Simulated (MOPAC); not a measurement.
**CH7BFNSi (SMILES C[SiH2]B(N)F): PM6-D3**

What is the vertical ionisation energy of CH7BFNSi at PM6-D3? 

The calculation is run with MOPAC 23.2.5.

2 further runs of the same task are left out: 2 set aside as unsound or not needed.

## (1) The molecule

The species is CH7BFNSi (12 atoms), meant as a singlet with charge 0. As SMILES, `C[SiH2]B(N)F`. The shape was relaxed beforehand at PM6-D3. This is one conformer, not always the lowest.

Bond lengths: C1–Si2 1.855 Å, Si2–B3 2.083 Å, B3–N4 1.412 Å, B3–F5 1.362 Å, C1–H6 1.102 Å, C1–H7 1.102 Å, C1–H8 1.105 Å, Si2–H9 1.481 Å, Si2–H10 1.482 Å, N4–H11 1.001 Å, N4–H12 0.997 Å. Some angles: C1–Si2–B3 110.3°, Si2–B3–N4 127.6°, Si2–B3–F5 118.8°, N4–B3–F5 113.6°, C1–Si2–H9 111.0°, C1–Si2–H10 111.4°, B3–Si2–H9 108.1°, B3–Si2–H10 107.7°, Si2–C1–H6 112.3°, Si2–C1–H7 112.9°.

## (2) Vibrational wavenumbers at PM6-D3

The input, calc.mop:

```
PM6-D3 FORCE THERMO(200,600,200) AUX(PRECISION=6) T=10M THREADS=1
job CH7BFNSi

C     -1.863828 +1     0.412391 +1    -0.704813 +1
Si    -0.559217 +1    -0.767117 +1    -0.115033 +1
B      1.028158 +1     0.278569 +1     0.737843 +1
N      2.409512 +1     0.030410 +1     0.578532 +1
F      0.754859 +1     1.326112 +1     1.563680 +1
H     -1.492317 +1     1.086140 +1    -1.493870 +1
H     -2.751873 +1    -0.098730 +1    -1.109158 +1
H     -2.212301 +1     1.061058 +1     0.118838 +1
H     -0.028848 +1    -1.576236 +1    -1.236960 +1
H     -1.091399 +1    -1.695019 +1     0.910076 +1
H      3.126136 +1     0.564215 +1     1.029414 +1
H      2.754266 +1    -0.705189 +1    -0.000206 +1
```

Run with:

```console
$ mopac calc.mop
```

calc.out, shortened:

```text
MOPAC v23.2.5
PM6-D3 CALCULATION RESULTS
[...]
           Empirical Formula: C H7 N Si B F  =    12 atoms
      MOLECULAR POINT GROUP   :   C1
[...]
 DIPOLE           X         Y         Z       TOTAL
 POINT-CHG.     1.743    -2.270    -1.690     3.324
 HYBRID        -0.723     1.389    -0.079     1.568
 SUM            1.020    -0.881    -1.769     2.224
          GRADIENT NORM =   0.07481
[...]
          ZERO POINT ENERGY      49.189 KCAL/MOL
[...]
 FREQUENCY            16.81         C  1 -- Si 2         +28.1% (999.0%)      0.0%
[...]
 FREQUENCY           112.48         C  1 -- H  8         +23.8% (452.0%)     87.2%
[...]
 FREQUENCY          2678.20         C  1 -- H  7         +56.4% ( 77.3%)     98.4%
[...]
 FREQUENCY          2756.23         C  1 -- H  6         +36.4% ( 58.2%)     96.5%
[...]
 FREQUENCY          2822.00         N  4 -- H 11         +87.9% ( 95.2%)     99.8%
[...]
 FREQUENCY          2849.60         N  4 -- H 12         +89.5% ( 94.2%)     99.6%
[...]
   TEMP. (K)   PARTITION FUNCTION   H.O.F.    ENTHALPY  HEAT CAPACITY ENTROPY
                                   KCAL/MOL   CAL/MOLE    CAL/K/MOL  CAL/K/MOL
 298.00  VIB.     0.3153D+03                  3271.6427    21.7051    22.4118
         ROT.     0.1792D+06                   888.2803     2.9808    27.0189
         INT.     0.5650D+08                  4159.9230    24.6859    49.4307
         TRA.     0.8388D+27                  1480.4672     4.9680    39.4336
         TOT.                      -91.864    5640.3902    29.6540    88.8643
 200.00  VIB.     0.5106D+02                  1478.4589    14.7054    15.2080
         ROT.     0.9854D+05                   596.1613     2.9808    25.8302
[...]
           FORCE CONSTANT IN CARTESIAN COORDINATES (Millidynes/A)
    ATOM   CHEMICAL       X               Y               Z
   NUMBER   SYMBOL  FORCE CONSTANT  FORCE CONSTANT  FORCE CONSTANT
      1       C        5.754230        5.627532        5.606623
      2      Si        5.235608        3.713845        4.386621
      3       B        5.202998        5.949062        4.189870
      4       N        6.134417        7.022541        4.423126
      5       F        1.572622        2.916936        2.363377
      6       H        0.996167        1.137827        2.876005
      7       H        1.017714        3.479709        0.496239
      8       H        0.943483        1.423351        2.627049
      9       H        0.601362        0.755304        1.774575
     10       H        0.604053        0.738374        1.766861
[...]
 * JOB ENDED NORMALLY *
[...]
```

Wall time 0.28 s (1 thread of Arm Neoverse V2, shared host).

## (3) The doublet cation: a single-point energy at PM6-D3

The input, input.mop:

```
PM6-D3 CHARGE=1 UHF DOUBLET DISP 1SCF AUX(PRECISION=6) T=10M THREADS=1
CH7BFNSi

C -1.863828 1 0.412391 1 -0.704813 1
Si -0.559217 1 -0.767117 1 -0.115033 1
B 1.028158 1 0.278569 1 0.737843 1
N 2.409512 1 0.030410 1 0.578532 1
F 0.754859 1 1.326112 1 1.563680 1
H -1.492317 1 1.086140 1 -1.493870 1
H -2.751873 1 -0.098730 1 -1.109158 1
H -2.212301 1 1.061058 1 0.118838 1
H -0.028848 1 -1.576236 1 -1.236960 1
H -1.091399 1 -1.695019 1 0.910076 1
H 3.126136 1 0.564215 1 1.029414 1
H 2.754266 1 -0.705189 1 -0.000206 1
```

Run with:

```console
$ mopac input.mop
```

input.out, shortened:

```text
MOPAC v23.2.5
PM6-D3 CALCULATION RESULTS
[...]
           Empirical Formula: C H7 N Si B F  =    12 atoms
      MOLECULAR POINT GROUP   :   C1
[...]
     SCF FIELD WAS ACHIEVED
[...]
                              SUM =        114.61272 KCAL/MOL = FINAL HEAT OF FORMATION
          TOTAL ENERGY            =       -989.48456 EV
          ELECTRONIC ENERGY       =      -2906.58262 EV
          CORE-CORE REPULSION     =       1917.09805 EV
          COSMO AREA              =        134.69 SQUARE ANGSTROMS
          COSMO VOLUME            =        125.62 CUBIC ANGSTROMS
          IONIZATION POTENTIAL    =         15.257520 EV
          ALPHA SOMO LUMO (EV)    =        -15.258 -5.412
          BETA  SOMO LUMO (EV)    =        -15.548 -8.732
          NO. OF ALPHA ELECTRONS  =         15
          NO. OF BETA  ELECTRONS  =         14
          MOLECULAR WEIGHT        =         90.9669         POINT GROUP:  C1
[...]
              NET ATOMIC CHARGES AND DIPOLE CONTRIBUTIONS
  ATOM NO.   TYPE          CHARGE      No. of ELECS.   s-Pop       p-Pop       d-Pop
    1          C          -0.835593        4.8356     1.09171     3.74388
    2         Si           0.783327        3.2167     1.19144     1.50749     0.51774
    3          B           0.451474        2.5485     1.00541     1.54311
    4          N          -0.493232        5.4932     1.45881     4.03442
    5          F          -0.206827        7.2068     1.95628     5.25055
    6          H           0.224317        0.7757     0.77568
    7          H           0.247806        0.7522     0.75219
    8          H           0.227864        0.7721     0.77214
    9          H           0.011244        0.9888     0.98876
   10          H           0.018769        0.9812     0.98123
   11          H           0.301839        0.6982     0.69816
   12          H           0.269012        0.7310     0.73099
 DIPOLE           X         Y         Z       TOTAL
 POINT-CHG.     0.810    -4.007    -1.925     4.519
 HYBRID         0.408     1.454     0.155     1.518
 SUM            1.218    -2.553    -1.771     3.337
[...]
                    (S**2)  =    0.753531
[...]
 * JOB ENDED NORMALLY *
[...]
```

It took 0.04 s on 1 thread of Arm Neoverse V2, shared host.

## (4) Results

Level: PM6-D3.

```
                                          quantity           value
                  run 2, PM6-D3: heat of formation  -91.9 kcal/mol
         run 2, PM6-D3: lowest harmonic wavenumber         17 cm⁻¹
        run 2, PM6-D3: highest harmonic wavenumber       2850 cm⁻¹
                  run 2, PM6-D3: zero-point energy    205.8 kJ/mol
                      doublet cation: total energy    -36.36289 Eh
        doublet cation: HOMO energy (over α and β)       -15.26 eV
        doublet cation: LUMO energy (over α and β)        -8.73 eV
                 doublet cation: dispersion energy    -7.64 kJ/mol
                 doublet cation: heat of formation  114.6 kcal/mol
                              doublet cation: ⟨S²⟩           0.754
vertical ionisation energy (to the doublet cation)        8.954 eV
```

What this shows: Removing an electron at fixed nuclei costs 8.95 eV (864 kJ/mol). All 30 modes (run 2, PM6-D3) are real, though the softest (17 cm⁻¹) is within numerical noise.
